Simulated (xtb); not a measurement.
**C3H5BO (SMILES CB1C=CO1): GFN2-xTB (ALPB furane)**

Aim: the bond dissociation energy of C3H5BO at GFN2-xTB (ALPB furane), from 3 runs. 

The calculation is run with xtb 6.7.1.

1 further run of the same task is left out (set aside as unsound or not needed).

## 1. Starting point

C3H5BO: 10 atoms, total charge 0, spin state singlet. SMILES: `CB1C=CO1`. Geometry: relaxed at GFN2-xTB. The run starts from this shape.

Bond lengths: C1–B2 1.563 Å, B2–C3 1.592 Å, C3–C4 1.329 Å, B2–O5 1.402 Å, C4–O5 1.424 Å, C1–H6 1.090 Å, C1–H7 1.086 Å, C1–H8 1.086 Å, C3–H9 1.072 Å, C4–H10 1.077 Å. Some angles: C1–B2–C3 141.7°, C1–B2–O5 128.3°, C3–B2–O5 90.0°, B2–C3–C4 82.6°, C3–C4–O5 100.8°, B2–O5–C4 86.6°, B2–C1–H6 109.2°, B2–C1–H7 112.0°, B2–C1–H8 112.7°, B2–C3–H9 147.3°.

## 2. An optimisation with harmonic vibrations at GFN2-xTB (ALPB furane)

geom.xyz reads:

```xyz
10

C     -1.611460    -0.393520    -0.287860
B     -0.107470     0.002070    -0.136110
C      1.128120    -0.142770     0.857840
C      1.726530     0.621780    -0.049450
O      0.674560     0.787610    -0.994410
H     -2.228470     0.342400     0.226900
H     -1.927990    -0.401190    -1.326970
H     -1.838180    -1.358800     0.156140
H      1.503000    -0.545760     1.777380
H      2.681360     1.088180    -0.223450
```

Launch:

```bash
$ xtb geom.xyz --ohess --gfn 2 --alpb furane > out.txt 2> xtb.err
```

Output:

```text
* xtb version 6.7.1
[...]
      * Solvation model:               ALPB
        Solvent                        furane
[...]
        Solvent mass                       6.8070E+01 g/mol
[...]
          :  # basis functions                  25          :
[...]
          :  # electrons                        26          :
[...]
          :  Hamiltonian                  GFN2-xTB          :
[...]
          :  net charge                          0          :
          :  unpaired electrons                  0          :
[...]
   *** convergence criteria satisfied after 12 iterations ***
[...]
   *** GEOMETRY OPTIMIZATION CONVERGED AFTER 4 ITERATIONS ***
[...]
   *** convergence criteria satisfied after 3 iterations ***
[...]
         ::                     SUMMARY                     ::
         :::::::::::::::::::::::::::::::::::::::::::::::::::::
         :: total energy             -14.219269394922 Eh    ::
         :: total w/o Gsasa/hb       -14.213585377510 Eh    ::
         :: gradient norm              0.000678184929 Eh/a0 ::
         :: HOMO-LUMO gap              3.158022954904 eV    ::
         ::.................................................::
         :: SCC energy               -14.398562343758 Eh    ::
         :: -> isotropic ES            0.051458166428 Eh    ::
         :: -> anisotropic ES          0.001796032867 Eh    ::
         :: -> anisotropic XC          0.003877121643 Eh    ::
         :: -> dispersion             -0.004312021206 Eh    ::
         :: -> Gsolv                  -0.008987228294 Eh    ::
         ::    -> Gelec               -0.003303210882 Eh    ::
         ::    -> Gsasa               -0.007669242255 Eh    ::
         ::    -> Ghb                 -0.000001380078 Eh    ::
         ::    -> Gshift               0.001986604922 Eh    ::
[...]
        13        2.0000           -0.3863635             -10.5135 (HOMO)
        14                         -0.2703081              -7.3555 (LUMO)
[...]
molecular dipole:
                 x           y           z       tot (Debye)
 q only:       -0.440      -0.409       0.526
   full:       -0.219      -0.252       0.438       1.400
molecular quadrupole (traceless):
[...]
          | TOTAL ENERGY              -14.219269397116 Eh   |
          | TOTAL ENTHALPY            -14.139264758942 Eh   |
          | TOTAL FREE ENERGY         -14.175124529839 Eh   |
          | GRADIENT NORM               0.000678105316 Eh/α |
[...]
```

Standard error:

```text
normal termination of xtb
```

It also wrote vibspectrum:

```text
$vibrational spectrum
#  mode     symmetry     wave number   IR intensity    selection rules
#                         cm**(-1)      (km*mol⁻¹)        IR
     1                      -0.00         0.00000          -
     2                      -0.00         0.00000          -
     3                       0.00         0.00000          -
     4                       0.00         0.00000          -
     5                       0.00         0.00000          -
     6                       0.00         0.00000          -
     7        a             49.24         1.41648         YES
     8        a            100.34        11.94532         YES
     9        a            261.26         2.83874         YES
    10        a            439.54        37.34584         YES
    11        a            584.47         3.61353         YES
    12        a            744.42        27.87766         YES
    13        a            767.43         3.64801         YES
    14        a            805.99        57.70324         YES
    15        a            838.85       100.53333         YES
    16        a            853.15        24.61250         YES
    17        a            921.54        31.38594         YES
    18        a           1026.06       209.49884         YES
    19        a           1039.11        27.86039         YES
    20        a           1184.14        99.26630         YES
    21        a           1263.97       290.85753         YES
    22        a           1369.26        73.15874         YES
    23        a           1456.07         7.22720         YES
    24        a           1460.86         2.45663         YES
    25        a           1626.59        43.89945         YES
    26        a           3004.45         9.68275         YES
    27        a           3044.13         7.84968         YES
    28        a           3046.22        23.79155         YES
    29        a           3084.74        50.18937         YES
    30        a           3151.79        48.87375         YES
$end
```

It also wrote xtbopt.xyz:

```text
10
 energy: -14.219269394922 gnorm: 0.000678184929 xtb: 6.7.1
C           -1.61223226959001       -0.39440345074880       -0.28815529421370
B           -0.11086536343643        0.00058567478276       -0.13311044148069
C            1.12537222566142       -0.13920431715341        0.85865660338766
C            1.72866590058109        0.62165797197576       -0.04865128204121
O            0.67974738363464        0.78824960888712       -0.99963106092543
H           -2.22892478042325        0.33656218550636        0.23461842990617
H           -1.93071008960632       -0.39359936126751       -1.32723249485428
H           -1.83597528198424       -1.36306313497111        0.15027410083861
H            1.50047338760532       -0.54143559747696        1.77851217347121
H            2.68444888759269        1.08465042048324       -0.22527073408833
```

It took 0.18 s on 1 thread of Intel Xeon 6975P-C (Granite Rapids), shared host.

## 3. C3H4BO: an optimisation with harmonic vibrations at GFN2-xTB (ALPB furane)

start.xyz reads:

```xyz
9

C     -1.61146000    -0.39352000    -0.28786000
B     -0.10747000     0.00207000    -0.13611000
C      1.12812000    -0.14277000     0.85784000
C      1.72653000     0.62178000    -0.04945000
O      0.67456000     0.78761000    -0.99441000
H     -2.22847000     0.34240000     0.22690000
H     -1.92799000    -0.40119000    -1.32697000
H      1.50300000    -0.54576000     1.77738000
H      2.68136000     1.08818000    -0.22345000
```

Launch:

```bash
$ xtb start.xyz -u 1 --ohess --alpb furane --gfn 2 > xtb.out 2> xtb.err
```

Output:

```text
* xtb version 6.7.1
[...]
      * Solvation model:               ALPB
        Solvent                        furane
[...]
        Solvent mass                       6.8070E+01 g/mol
[...]
          :  # basis functions                  24          :
[...]
          :  # electrons                        25          :
[...]
          :  Hamiltonian                  GFN2-xTB          :
[...]
          :  net charge                          0          :
          :  unpaired electrons                  1          :
[...]
   *** convergence criteria satisfied after 13 iterations ***
[...]
   *** GEOMETRY OPTIMIZATION CONVERGED AFTER 25 ITERATIONS ***
[...]
   *** convergence criteria satisfied after 3 iterations ***
[...]
         ::                     SUMMARY                     ::
         :::::::::::::::::::::::::::::::::::::::::::::::::::::
         :: total energy             -13.632489073300 Eh    ::
         :: total w/o Gsasa/hb       -13.626637093606 Eh    ::
         :: gradient norm              0.000694153492 Eh/a0 ::
         :: HOMO-LUMO gap              3.693656551565 eV    ::
         ::.................................................::
         :: SCC energy               -13.803202414305 Eh    ::
         :: -> isotropic ES            0.046402279484 Eh    ::
         :: -> anisotropic ES          0.001441873849 Eh    ::
         :: -> anisotropic XC          0.006064071884 Eh    ::
         :: -> dispersion             -0.004008807671 Eh    ::
         :: -> Gsolv                  -0.008739322362 Eh    ::
         ::    -> Gelec               -0.002887342668 Eh    ::
         ::    -> Gsasa               -0.007837433814 Eh    ::
         ::    -> Ghb                 -0.000001150802 Eh    ::
         ::    -> Gshift               0.001986604922 Eh    ::
[...]
        13        1.0385           -0.3777335             -10.2787 (HOMO)
        14                         -0.2419937              -6.5850 (LUMO)
[...]
molecular dipole:
                 x           y           z       tot (Debye)
 q only:       -0.518      -0.307       0.471
Molecule has the following symmetry elements: (sigma)
It seems to be the Cs point group
[...]
          | TOTAL ENERGY              -13.632489072936 Eh   |
          | TOTAL ENTHALPY            -13.566256330675 Eh   |
          | TOTAL FREE ENERGY         -13.600853341742 Eh   |
          | GRADIENT NORM               0.000694913021 Eh/α |
[...]
```

Standard error:

```text
normal termination of xtb
```

It took 0.22 s on 1 thread of Intel Xeon 6975P-C (Granite Rapids), shared host.

## 4. The H atom: a single-point energy at GFN2-xTB (ALPB furane)

geom.xyz reads:

```xyz
1

H     -1.83818000    -1.35880000     0.15614000
```

Run the same way, it converges to -0.39301 Eh (log not shown).

## 5. What came out

At GFN2-xTB (ALPB furane):

```
                                                                     quantity          value
                                     run 1, GFN2-xTB: total energy at the end   -14.21927 Eh
                                               run 1, GFN2-xTB: dipole moment         1.40 D
                                                 run 1, GFN2-xTB: HOMO energy      -10.51 eV
                                                 run 1, GFN2-xTB: LUMO energy       -7.36 eV
                                               run 1, GFN2-xTB: HOMO–LUMO gap        3.16 eV
                                           run 1, GFN2-xTB: dispersion energy  -11.32 kJ/mol
                                  run 1, GFN2-xTB: solvent term in the energy   -23.6 kJ/mol
                              run 1, GFN2-xTB: mean polarisability (D4 model)     48.5 bohr³
                                  run 1, GFN2-xTB: lowest harmonic wavenumber        49 cm⁻¹
                                 run 1, GFN2-xTB: highest harmonic wavenumber      3152 cm⁻¹
                                           run 1, GFN2-xTB: zero-point energy   192.1 kJ/mol
                                              C3H4BO: total energy at the end   -13.63249 Eh
                                                        C3H4BO: dipole moment         1.26 D
                                          C3H4BO: HOMO energy (partly filled)      -10.28 eV
                                                          C3H4BO: LUMO energy       -6.58 eV
                                                    C3H4BO: dispersion energy  -10.53 kJ/mol
                                           C3H4BO: solvent term in the energy   -22.9 kJ/mol
                                       C3H4BO: mean polarisability (D4 model)     48.4 bohr³
                                           C3H4BO: lowest harmonic wavenumber       146 cm⁻¹
                                          C3H4BO: highest harmonic wavenumber      3145 cm⁻¹
                                                    C3H4BO: zero-point energy   156.7 kJ/mol
                                                         H atom: total energy    -0.39301 Eh
                                                        H atom: dipole moment         0.00 D
                                          H atom: HOMO energy (partly filled)      -10.71 eV
                                           H atom: solvent term in the energy     1.2 kJ/mol
                                       H atom: mean polarisability (D4 model)      5.0 bohr³
dissociation energy into C3H4BO and H (relaxed fragments, no zero-point term)       5.273 eV
```

In words: The method runs without spin polarisation, so open shells lack the exchange term that lowers high spin: such energies come out too high. The dissociation energy into C3H4BO and H (relaxed fragments, no zero-point term) is 5.27 eV (509 kJ/mol). All 24 modes (run 1, GFN2-xTB) are real, so the shape is a minimum at this level. All 21 modes (C3H4BO) are real, so the shape is a minimum at this level.
